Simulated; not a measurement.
# Ca3GeN: one candidate structure, part 2 of 3

Where does Ca3GeN go from the start given, rhombohedral perovskite type (R-3c, No. 167)?

DFT PBE, scalar-relativistic, plane waves, PAW. Earlier steps stand in the parts before.

## (3) Rough relaxation on the coarse mesh

input.yaml

```yaml
crystal:
  lattice:
    - [3.243522481, 1.8726485775, 5.2848438435]
    - [-3.243522481, 1.8726485775, 5.2848438435]
    - [0.0, -3.7452971551, 5.2848438435]
  atoms:
    - { symbol: Ca, position: [0.225, 0.275, 0.75] }
    - { symbol: Ca, position: [0.275, 0.75, 0.225] }
    - { symbol: Ca, position: [0.775, 0.725, 0.25] }
    - { symbol: Ca, position: [0.25, 0.775, 0.725] }
    - { symbol: Ca, position: [0.725, 0.25, 0.775] }
    - { symbol: Ca, position: [0.75, 0.225, 0.275] }
    - { symbol: Ge, position: [0.75, 0.75, 0.75] }
    - { symbol: Ge, position: [0.25, 0.25, 0.25] }
    - { symbol: "N", position: [0.5, 0.5, 0.5] }
    - { symbol: "N", position: [0.0, 0.0, 0.0] }
basis:
  ecutwfc: 420
kpoints:
  mp_grid: { grid: [3, 3, 3] }
hamiltonian:
  xc: pbe
scf:
  occupations: { method: gaussian, width: 0.1 }
  lower_state_search: "off"
output:
  forces: true
  stress: true
  eigenvalues: true
relax:
  adjacent_minimum: "off"
  f_tol: 0.04
  max_steps: 70
  cell: { stress_tol: 0.4 }
```

Started as:

```sh
dft run input.yaml --threads 1 --pin off --max-ram 2560MiB --backend cpu --events-out ev --progress --plain --runs-dir out
```

What it wrote:

```text
Warning: RAYON_NUM_THREADS=1 ignored (pool sized by the plan → 1); use --threads N
Engine: dft, aarch64-unknown-linux-gnu
Pseudopotentials: kind: paw
Pseudopotential: Ca, paw, valence charge 10, recommended cutoff 420 eV (normal), Ca.paw
Pseudopotential: Ge, paw, valence charge 14, recommended cutoff 420 eV (normal), Ge.paw
Pseudopotential: N, paw, valence charge 5, recommended cutoff 420 eV (normal), N.paw
Functional definition: PBE
  parameter kappa = 0.804
  parameter beta = 0.06672455060314922
  exchange = pbe_x(kappa = kappa, mu = beta*pi^2/3)
  correlation = pbe_c(beta = beta)
Crystal: 10 atoms, lattice volume = 192.600 Å³
Basis set: ecut = 420 eV, 3719 PW (Γ), exchange–correlation on 90×90×90 points (8 copies of the dense FFT grid, shifted against one another)
Bands: 59, of which v1, the nominal top of the filled ones, is band 49 counted from 1 (48 counted from 0)
Symmetry: 12 space group operations
Space group: R-3c (ITA 167), of the structure as read, at distance tolerance 5.8e-5 Å
k-points: 6 of 27
Non-local potential: Ca, projectors of the file, l = 0: 3, l = 1: 2, l = 2: 2
Non-local potential: Ge, projectors of the file, l = 0: 2, l = 1: 2, l = 2: 3, l = 3: 1
Non-local potential: N, projectors of the file, l = 0: 2, l = 1: 2, l = 2: 1
PAW form: soft (Blöchl's): semilocal exchange-correlation on the pseudo side does not see the compensation charge
PAW one-centre angular grid: Ca, 110 points (default); XC on 64 Gauss nodes
PAW one-centre angular grid: Ge, 590 points (default); XC on 64 Gauss nodes
PAW one-centre angular grid: N, 110 points (default); XC on 64 Gauss nodes
Initial density: superposition of atomic densities (neutral atoms: chi_scale 0, normalization atom), corrected by the library's trained network
Initial wavefunctions: pseudopotential atomic-orbital guess
Functional: x = pbe(κ = 0.804, μ = 0.2195149727645171), c = pbe(β = 0.06672455060314922)
SCF iter   1: F=—  HF=-20265.527057 eV  |F-HF|=—  |Δ(HF+E_count)|=         —  Δρ=3.82e-3  dr2=5.88e-2  ethr=1.77e-3  ⟨swp⟩=9.3  Hψ=1524  notcnv=0  defer=3
preconditioner: auto → Resta (q_TF=auto, 2.438 Å⁻¹)  ε∞=2.9  [insulator: Δε(μ)=0.124 eV  Ē_g=18.149 eV  σ=0.100 eV  W_gap=0.57  n_scr=58 (ndim 8)  ℏωp=24.8 eV  f_vac=0.000  D(μ)=8.08/eV (n_scr^D=64)  ε∞_Penn≈2.9]
SCF iter   2: F=—  HF=-20265.520810 eV  |F-HF|=—  |Δ(HF+E_count)|=   6.25e-3  Δρ=1.02e-3  dr2=5.73e-3  ethr=6.00e-5  ⟨swp⟩=2.0  Hψ=447  notcnv=0  defer=4
SCF iter   3: F=—  HF=-20265.520119 eV  |F-HF|=—  |Δ(HF+E_count)|=   6.92e-4  Δρ=2.13e-4  dr2=1.36e-4  ethr=5.84e-6  ⟨swp⟩=2.0  Hψ=388  notcnv=0  defer=4
SCF iter   4: F=—  HF=-20265.520132 eV  |F-HF|=—  |Δ(HF+E_count)|=   1.39e-5  Δρ=6.39e-5  dr2=9.30e-6  ethr=1.39e-7  ⟨swp⟩=2.0  Hψ=408  notcnv=0  defer=4
SCF iter   5: F=—  HF=-20265.520321 eV  |F-HF|=—  |Δ(HF+E_count)|=   1.89e-4  Δρ=1.70e-5  dr2=5.03e-7  ethr=9.49e-9  ⟨swp⟩=2.2  Hψ=584  notcnv=0  defer=4
SCF iter   6: F=—  HF=-20265.520321 eV  |F-HF|=—  |Δ(HF+E_count)|=   2.36e-7  Δρ=5.33e-6  dr2=5.35e-8  ethr=1.02e-10  ⟨swp⟩=9.2  Hψ=1376  notcnv=0
SCF iter   7: F=-20265.520321 eV  HF=-20265.520321 eV  |F-HF|=2.63e-9  |Δ(HF+E_count)|=   4.12e-8  Δρ=1.67e-6  dr2=4.31e-9  ethr=5.45e-11  ⟨swp⟩=3.8  Hψ=969  notcnv=0
SCF 1 converged in 7 iterations: F = -20265.520321 eV  dr2 = 4.31e-9
relax step   1: F+E_penalty+E_count = -20265.52032085 eV  Δ(F+E_penalty+E_count) = +0.000e0 eV  max|allowed force component| = 6.968e-2 eV/Å  Δτ_max = 0.0000 Å  P = +11.169 GPa  Ω = 192.600 Å³  (7 SCF iters, dr2 threshold 1.00e-7 eV, accepted)
Crystal: 10 atoms, lattice volume = 222.244 Å³
Basis set: ecut = 420 eV, 4285 PW (Γ), exchange–correlation on 90×90×90 points (8 copies of the dense FFT grid, shifted against one another)
Initial density: handed on by an earlier stage of this run
Initial wavefunctions: those handed on with the density
iter 1 solved again at ethr=2.57e-3 eV; its pass at ethr=3.10e-3 eV (dr2=2.52e0 eV) is discarded
SCF iter   1: F=—  HF=-20266.746271 eV  |F-HF|=—  |Δ(HF+E_count)|=         —  Δρ=2.23e-2  dr2=2.55e0  ethr=2.57e-3  ⟨swp⟩=1.7  Hψ=1605  notcnv=0
preconditioner: auto → Resta (q_TF=auto, 2.380 Å⁻¹)  ε∞=6.1  [insulator: Δε(μ)=0.268 eV  Ē_g=6.039 eV  σ=0.100 eV  W_gap=0.83  n_scr=58 (ndim 8)  ℏωp=13.6 eV  f_vac=0.000  D(μ)=6.72/eV (n_scr^D=58)  ε∞_Penn≈6.1]
SCF iter   2: F=—  HF=-20266.490762 eV  |F-HF|=—  |Δ(HF+E_count)|=   2.56e-1  Δρ=8.37e-3  dr2=4.15e-1  ethr=2.57e-3  ⟨swp⟩=1.5  Hψ=371  notcnv=0
SCF iter   3: F=—  HF=-20266.441607 eV  |F-HF|=—  |Δ(HF+E_count)|=   4.92e-2  Δρ=1.50e-3  dr2=1.07e-2  ethr=4.23e-4  ⟨swp⟩=2.0  Hψ=480  notcnv=0  defer=18
SCF iter   4: F=—  HF=-20266.442245 eV  |F-HF|=—  |Δ(HF+E_count)|=   6.39e-4  Δρ=6.56e-4  dr2=1.40e-3  ethr=1.10e-5  ⟨swp⟩=2.0  Hψ=591  notcnv=0  defer=18
SCF iter   5: F=—  HF=-20266.442257 eV  |F-HF|=—  |Δ(HF+E_count)|=   1.16e-5  Δρ=3.18e-4  dr2=3.21e-4  ethr=1.43e-6  ⟨swp⟩=2.0  Hψ=591  notcnv=0  defer=18
SCF iter   6: F=—  HF=-20266.442458 eV  |F-HF|=—  |Δ(HF+E_count)|=   2.01e-4  Δρ=9.09e-5  dr2=2.83e-5  ethr=3.27e-7  ⟨swp⟩=2.0  Hψ=591  notcnv=0  defer=18
SCF iter   7: F=-20266.442461 eV  HF=-20266.442461 eV  |F-HF|=4.38e-8  |Δ(HF+E_count)|=   2.60e-6  Δρ=1.50e-5  dr2=6.54e-7  ethr=1.02e-9  ⟨swp⟩=9.7  Hψ=1746  notcnv=0
SCF 2 converged in 7 iterations: F = -20266.442461 eV  dr2 = 6.54e-7
relax step   2: F+E_penalty+E_count = -20266.44246062 eV  Δ(F+E_penalty+E_count) = -9.221e-1 eV  max|allowed force component| = 5.023e-2 eV/Å  Δτ_max = 0.0246 Å  P = +0.100 GPa  Ω = 222.244 Å³  energy of the carried Pulay correction = -1.703e-2 eV  (7 SCF iters, dr2 threshold 1.00e-6 eV, accepted)
Crystal: 10 atoms, lattice volume = 222.652 Å³
iter 1 solved again at ethr=1.64e-6 eV; its pass at ethr=3.10e-3 eV (dr2=1.61e-3 eV) is discarded
SCF iter   1: F=—  HF=-20266.447597 eV  |F-HF|=—  |Δ(HF+E_count)|=         —  Δρ=9.62e-4  dr2=2.19e-3  ethr=1.64e-6  ⟨swp⟩=3.8  Hψ=1731  notcnv=0
preconditioner: auto → Kerker (q_TF=auto, 2.380 Å⁻¹)  [metal: Δε(μ)=0.051 eV  Ē_g=6.125 eV  σ=0.100 eV  W_gap=0.27  n_scr=58 (ndim 8)  ℏωp=13.6 eV  f_vac=0.000  D(μ)=11.12/eV (n_scr^D=112)]
SCF iter   2: F=—  HF=-20266.447057 eV  |F-HF|=—  |Δ(HF+E_count)|=   5.40e-4  Δρ=5.42e-4  dr2=7.12e-4  ethr=1.64e-6  ⟨swp⟩=2.0  Hψ=449  notcnv=0
SCF iter   3: F=—  HF=-20266.446844 eV  |F-HF|=—  |Δ(HF+E_count)|=   2.13e-4  Δρ=1.03e-4  dr2=3.34e-5  ethr=7.26e-7  ⟨swp⟩=2.0  Hψ=525  notcnv=0
SCF iter   4: F=—  HF=-20266.446998 eV  |F-HF|=—  |Δ(HF+E_count)|=   1.55e-4  Δρ=3.36e-5  dr2=1.80e-6  ethr=3.41e-8  ⟨swp⟩=2.0  Hψ=590  notcnv=0
SCF iter   5: F=—  HF=-20266.447000 eV  |F-HF|=—  |Δ(HF+E_count)|=   1.03e-6  Δρ=1.55e-5  dr2=3.57e-7  ethr=1.84e-9  ⟨swp⟩=2.0  Hψ=613  notcnv=0
SCF iter   6: F=-20266.446999 eV  HF=-20266.446999 eV  |F-HF|=2.31e-8  |Δ(HF+E_count)|=   8.70e-8  Δρ=3.45e-6  dr2=1.64e-8  ethr=1.61e-10  ⟨swp⟩=5.5  Hψ=1267  notcnv=0
SCF 3 converged in 6 iterations: F = -20266.446999 eV  dr2 = 1.64e-8
relax step   3: F+E_penalty+E_count = -20266.44699944 eV  Δ(F+E_penalty+E_count) = -4.539e-3 eV  max|allowed force component| = 4.205e-2 eV/Å  Δτ_max = 0.0160 Å  P = -0.008 GPa  Ω = 222.652 Å³  energy of the carried Pulay correction = -1.724e-2 eV  (6 SCF iters, dr2 threshold 1.58e-7 eV, accepted)
Crystal: 10 atoms, lattice volume = 222.385 Å³
iter 1 solved again at ethr=7.38e-5 eV; its pass at ethr=3.10e-3 eV (dr2=7.24e-2 eV) is discarded
SCF iter   1: F=—  HF=-20266.485380 eV  |F-HF|=—  |Δ(HF+E_count)|=         —  Δρ=5.52e-3  dr2=7.50e-2  ethr=7.38e-5  ⟨swp⟩=1.3  Hψ=1585  notcnv=0
preconditioner: auto → Kerker (q_TF=auto, 2.380 Å⁻¹)  [metal: Δε(μ)=0.049 eV  Ē_g=6.145 eV  σ=0.100 eV  W_gap=0.26  n_scr=58 (ndim 8)  ℏωp=13.6 eV  f_vac=0.000  D(μ)=11.10/eV (n_scr^D=112)]
SCF iter   2: F=—  HF=-20266.467613 eV  |F-HF|=—  |Δ(HF+E_count)|=   1.78e-2  Δρ=3.11e-3  dr2=2.35e-2  ethr=7.38e-5  ⟨swp⟩=2.0  Hψ=546  notcnv=0
SCF iter   3: F=—  HF=-20266.461797 eV  |F-HF|=—  |Δ(HF+E_count)|=   5.82e-3  Δρ=1.74e-3  dr2=9.56e-3  ethr=2.40e-5  ⟨swp⟩=2.2  Hψ=550  notcnv=0
SCF iter   4: F=—  HF=-20266.460358 eV  |F-HF|=—  |Δ(HF+E_count)|=   1.44e-3  Δρ=4.92e-4  dr2=6.04e-4  ethr=9.76e-6  ⟨swp⟩=2.0  Hψ=437  notcnv=0
SCF iter   5: F=—  HF=-20266.460346 eV  |F-HF|=—  |Δ(HF+E_count)|=   1.18e-5  Δρ=1.45e-4  dr2=3.51e-5  ethr=6.16e-7  ⟨swp⟩=2.2  Hψ=432  notcnv=0
SCF iter   6: F=—  HF=-20266.460530 eV  |F-HF|=—  |Δ(HF+E_count)|=   1.84e-4  Δρ=4.67e-5  dr2=3.23e-6  ethr=3.58e-8  ⟨swp⟩=2.0  Hψ=613  notcnv=0
SCF iter   7: F=—  HF=-20266.460526 eV  |F-HF|=—  |Δ(HF+E_count)|=   4.27e-6  Δρ=1.89e-5  dr2=4.63e-7  ethr=3.30e-9  ⟨swp⟩=2.0  Hψ=613  notcnv=0
SCF iter   8: F=-20266.460526 eV  HF=-20266.460526 eV  |F-HF|=3.06e-8  |Δ(HF+E_count)|=   5.12e-7  Δρ=5.36e-6  dr2=6.70e-8  ethr=1.13e-10  ⟨swp⟩=7.2  Hψ=1444  notcnv=0
SCF 4 converged in 8 iterations: F = -20266.460526 eV  dr2 = 6.70e-8
relax step   4: F+E_penalty+E_count = -20266.46052618 eV  Δ(F+E_penalty+E_count) = -1.353e-2 eV  max|allowed force component| = 8.138e-3 eV/Å  Δτ_max = 0.0919 Å  P = +0.061 GPa  Ω = 222.385 Å³  energy of the carried Pulay correction = -1.710e-2 eV  (8 SCF iters, dr2 threshold 1.10e-7 eV, accepted)
Basis set: ecut = 420 eV, 4285 PW (Γ), exchange–correlation on 96×96×96 points (8 copies of the dense FFT grid, shifted against one another)
Initial wavefunctions: pseudopotential atomic-orbital guess (no wavefunctions were taken with the density)
iter 1 solved again at ethr=2.13e-6 eV; its pass at ethr=3.10e-3 eV (dr2=2.09e-3 eV) is discarded
SCF iter   1: F=—  HF=-20266.456974 eV  |F-HF|=—  |Δ(HF+E_count)|=         —  Δρ=1.45e-3  dr2=3.38e-4  ethr=2.13e-6  ⟨swp⟩=3.0  Hψ=2367  notcnv=0
preconditioner: auto → Kerker (q_TF=auto, 2.380 Å⁻¹)  [metal: Δε(μ)=0.058 eV  Ē_g=6.146 eV  σ=0.100 eV  W_gap=0.31  n_scr=58 (ndim 8)  ℏωp=13.6 eV  f_vac=0.000  D(μ)=10.86/eV (n_scr^D=112)]
SCF iter   2: F=—  HF=-20266.486078 eV  |F-HF|=—  |Δ(HF+E_count)|=   2.91e-2  Δρ=7.37e-4  dr2=1.37e-4  ethr=3.45e-7  ⟨swp⟩=2.0  Hψ=445  notcnv=0
SCF iter   3: F=—  HF=-20266.492792 eV  |F-HF|=—  |Δ(HF+E_count)|=   6.71e-3  Δρ=3.95e-4  dr2=1.44e-5  ethr=1.40e-7  ⟨swp⟩=2.0  Hψ=440  notcnv=0
SCF iter   4: F=—  HF=-20266.495303 eV  |F-HF|=—  |Δ(HF+E_count)|=   2.51e-3  Δρ=1.26e-4  dr2=1.58e-6  ethr=1.47e-8  ⟨swp⟩=2.0  Hψ=445  notcnv=0
SCF iter   5: F=—  HF=-20266.495379 eV  |F-HF|=—  |Δ(HF+E_count)|=   7.60e-5  Δρ=2.59e-5  dr2=6.85e-8  ethr=1.61e-9  ⟨swp⟩=2.0  Hψ=529  notcnv=0
SCF iter   6: F=-20266.495390 eV  HF=-20266.495390 eV  |F-HF|=9.05e-8  |Δ(HF+E_count)|=   1.13e-5  Δρ=2.87e-6  dr2=4.23e-9  ethr=6.53e-12  ⟨swp⟩=3.7  Hψ=1344  notcnv=0
SCF 5 converged in 6 iterations: F = -20266.495390 eV  dr2 = 4.23e-9
relax step   5: F+E_penalty+E_count = -20266.49538998 eV  Δ(F+E_penalty+E_count) = -3.486e-2 eV  max|allowed force component| = 8.083e-3 eV/Å  Δτ_max = 0.0000 Å  P = +0.282 GPa  Ω = 222.385 Å³  stress off target by 3.98e-1 GPa  SCF on the basis re-selected at this cell (its energy is not comparable with the rows above)  (6 SCF iters)
basis re-selected at this cell: Δ(F+E_penalty+E_count) = -3.486e-2 eV, ΔP = +0.221 GPa vs the last step (what re-selecting the basis moved, of the pressure what is left beyond the Pulay correction that the steps carried, after the strain that the cell walked since its last selection, with what the two solves' SCF thresholds leave and, on support functions, any second-order correction that the steps lacked; it is no measure of the basis error at this ecutwfc). The dense FFT grid was sized anew with the basis: this SCF ran on 48×48×48 points, the steps before it on 45×45×45, so part of this shift can come from that change (see relax.cell in the input reference). This SCF's stress stands 3.98e-1 GPa from its target on what of the cell is left free (relax.cell.stress_tol is 4.00e-1 GPa) and its largest allowed force component is 8.08e-3 eV/Å (relax.f_tol is 4.00e-2 eV/Å): within both
SCF converged after 6 iterations
Free energy (F): -20266.495390 eV
Harris-Foulkes:  -20266.495390 eV  (|F-HF|=9.05e-8)
Internal energy: -20266.441079 eV  (E = F + TS)
E sigma→0 (E₀):  -20266.468235 eV
Entropy (-TS):   -0.054311 eV (-5.431 meV/atom)
Fermi energy:    7.418297 eV
--- Per-component energies (eV) ---
  E_band       = -1067.316495
  E_kinetic    = 2154.253017
  E_local      = -9486.999585  (includes V_loc(G=0)·N_el)
  E_nonlocal   = 1307.475657
  E_hartree    = 3658.935911
  E_xc         = -1097.541391
  E_vxc        = -1312.814854  (∫ρ·V_xc dr)
  E_paw        = -9441.713863  (= ΣΔE_a)
  E_vpaw       = -1047.103283  (= ΣTr[D̂ρ^β])
  E_aug_tail   = 0.000813  (compensation charges beyond the density's cutoff)
  E_ewald      = -7360.851637
  E_smearing   = -0.054311  (= −TS)
  E_closure    = -0.000000  (closes the sum)
  Σ components = -20266.495390   (vs F -20266.495390, Δ=0.00e0)
--- Forces (eV/Å), atoms counted from 1 ---
  atom   1  Ca     0.00808302    -0.00000000     0.00000000
  atom   2  Ca    -0.00404151    -0.00700010    -0.00000000
  atom   3  Ca    -0.00808302     0.00000000    -0.00000000
  atom   4  Ca     0.00404151    -0.00700010    -0.00000000
  atom   5  Ca     0.00404151     0.00700010     0.00000000
  atom   6  Ca    -0.00404151     0.00700010     0.00000000
  atom   7  Ge     0.00000000    -0.00000000    -0.00000000
  atom   8  Ge    -0.00000000     0.00000000     0.00000000
  atom   9  N     -0.00000000     0.00000000     0.00000000
  atom  10  N      0.00000000    -0.00000000     0.00000000
  max |Σ_I F_I| component: 1.73e-18 eV/Å
--- Stress (GPa, compression-positive) ---
        0.223214      -0.000000       0.000000
       -0.000000       0.223214      -0.000000
        0.000000      -0.000000       0.398358
  P = ⅓ Tr σ = 0.2816 GPa (2.816 kbar)
--- Band table (eV; the first three rows and the last of 6) ---
  k-point 0: bands = ["-32.4639", "-32.4040", "-32.4040", "-32.4032", "-32.3752", "-32.3752", "-15.7704", "-15.7702", "-15.7701", "-15.7701", "-15.7699", "-15.7699", "-15.7673", "-15.7673", "-15.7663", "-15.7663", "-13.8783", "-13.7177", "-13.7177", "-13.7164", "-13.6923", "-13.6923", "-13.6880", "-13.5123", "-13.5094", "-13.5094", "-13.3891", "-13.3883", "-13.3883", "-13.2364", "-13.2364", "-13.2348", "-13.1452", "-13.1452", "-4.6480", "-3.5833", "0.0440", "0.6302", "5.0599", "5.0599", "5.0652", "6.6664", "6.6714", "6.6714", "6.6922", "6.6922", "6.6994", "8.4452", "8.4452", "8.4499", "8.5634", "8.5634", "9.5748", "9.5748", "9.5812", "9.7426", "10.1592", "10.1592", "10.1790"]
  k-point 1: bands = ["-32.4490", "-32.4190", "-32.3969", "-32.3963", "-32.3824", "-32.3823", "-15.7708", "-15.7707", "-15.7705", "-15.7705", "-15.7704", "-15.7704", "-15.7673", "-15.7672", "-15.7668", "-15.7668", "-13.7768", "-13.7102", "-13.6730", "-13.6714", "-13.6622", "-13.6342", "-13.6312", "-13.5311", "-13.5290", "-13.4797", "-13.4403", "-13.4389", "-13.4191", "-13.3953", "-13.2300", "-13.2288", "-13.1883", "-13.1877", "-4.3832", "-3.8529", "0.2680", "0.5825", "5.2244", "5.3725", "5.3747", "6.1083", "6.1105", "6.3846", "6.6748", "6.7276", "6.8107", "6.8162", "7.4288", "7.4352", "9.6483", "9.6497", "10.2672", "10.4970", "10.5030", "10.5817", "10.5857", "10.6510", "11.2095"]
  k-point 2: bands = ["-32.4450", "-32.4043", "-32.4043", "-32.4036", "-32.3937", "-32.3750", "-15.7711", "-15.7711", "-15.7709", "-15.7708", "-15.7702", "-15.7700", "-15.7679", "-15.7672", "-15.7668", "-15.7665", "-13.7277", "-13.7190", "-13.6420", "-13.6391", "-13.6352", "-13.6325", "-13.6302", "-13.5316", "-13.5302", "-13.5161", "-13.4689", "-13.4682", "-13.3888", "-13.3526", "-13.2771", "-13.2663", "-13.2652", "-13.1456", "-4.3724", "-3.8421", "0.3012", "0.6286", "4.9281", "4.9314", "5.6017", "6.0129", "6.1450", "6.6216", "6.6248", "6.6482", "6.6543", "7.1075", "7.5839", "7.5851", "9.2775", "9.8809", "9.9377", "10.4138", "10.7354", "10.7410", "11.1966", "11.2029", "11.2678"]
  k-point 5: bands = ["-32.4292", "-32.4266", "-32.4042", "-32.3971", "-32.3867", "-32.3822", "-15.7712", "-15.7711", "-15.7709", "-15.7708", "-15.7706", "-15.7705", "-15.7677", "-15.7675", "-15.7668", "-15.7666", "-13.6980", "-13.6656", "-13.6523", "-13.6212", "-13.6107", "-13.5916", "-13.5719", "-13.5498", "-13.5365", "-13.5241", "-13.4971", "-13.4813", "-13.4547", "-13.4285", "-13.3092", "-13.2551", "-13.2189", "-13.1800", "-4.1082", "-4.1076", "0.4932", "0.4947", "5.2301", "5.3464", "5.3597", "5.3890", "6.1854", "6.4421", "6.4885", "6.5818", "6.8895", "7.1126", "7.1375", "7.3693", "10.1062", "10.2353", "10.4059", "10.4308", "10.8720", "10.9686", "10.9922", "11.0778", "11.1902"]
--- Relaxed structure (4 steps of the walk, 4 accepted, 1 SCFs on fresh bases) ---
  F+E_penalty+E_count = -20266.49538998 eV   max|allowed force component| = 8.083e-3 eV/Å   (the final SCF, on the basis selected at the relaxed cell)
  cell:  # Å, volume = 222.3847 Å³
    - [3.402937863106856, 1.9646870912828298, 5.543782547608333]
    - [-3.402937863106856, 1.9646870912828298, 5.543782547608333]
    - [2.159266328433629e-33, -3.92937418261811, 5.543782547589746]
  atoms:
    - { symbol: Ca, position: [0.2454341056888086, 0.2545658943111915, 0.75] }
    - { symbol: Ca, position: [0.2545658943111914, 0.7500000000000001, 0.24543410568880855] }
    - { symbol: Ca, position: [0.7545658943111916, 0.7454341056888086, 0.2500000000000001] }
    - { symbol: Ca, position: [0.2500000000000001, 0.7545658943111916, 0.7454341056888086] }
    - { symbol: Ca, position: [0.7454341056888087, 0.25000000000000017, 0.7545658943111916] }
    - { symbol: Ca, position: [0.75, 0.24543410568880858, 0.2545658943111914] }
    - { symbol: Ge, position: [0.7500000000000001, 0.7500000000000001, 0.7500000000000001] }
    - { symbol: Ge, position: [0.2500000000000001, 0.2500000000000001, 0.25000000000000006] }
    - { symbol: N, position: [0.5000000000000002, 0.5000000000000002, 0.5000000000000001] }
    - { symbol: N, position: [-1.5439126315017863e-20, -1.5439126315021035e-20, 3.087825263133613e-20] }
```

It took 24 s on 1 thread of Arm Neoverse V2, shared host; peak memory 0.48 GiB.

Step by step:

```csv
step,E - E(step 1) (eV/cell),largest force component (eV/Å),pressure (GPa),volume (Å³)
1,0.0000,0.0697,11.17,192.60
2,-0.9221,0.0502,0.10,222.24
3,-0.9267,0.0420,-0.01,222.65
4,-0.9402,0.0081,0.06,222.38
5,-0.9751,0.0081,0.28,222.38
```

Step 1 is the start. Step 5 repeats the geometry before it on a plane-wave basis chosen anew for that cell, so its energy need not be comparable with the rows above.

Lengths and angles in the start's conventional setting:

|  | before | after | change |
| --- | --- | --- | --- |
| a (Å) | 6.487 | 6.806 | +4.9 % |
| b (Å) | 6.487 | 6.806 | +4.9 % |
| c (Å) | 15.855 | 16.631 | +4.9 % |
| volume (Å³/atom) | 19.26 | 22.24 | +15.5 % |
| shortest distance (Å) | 2.298 | 2.405 | +4.7 % |
| space group (0.01 Å) | R-3c | R-3c | same |

Forces and stress were held to the start's 12 operations: a distortion of lower symmetry was not tested.

(Continued in part 3 of 3.)
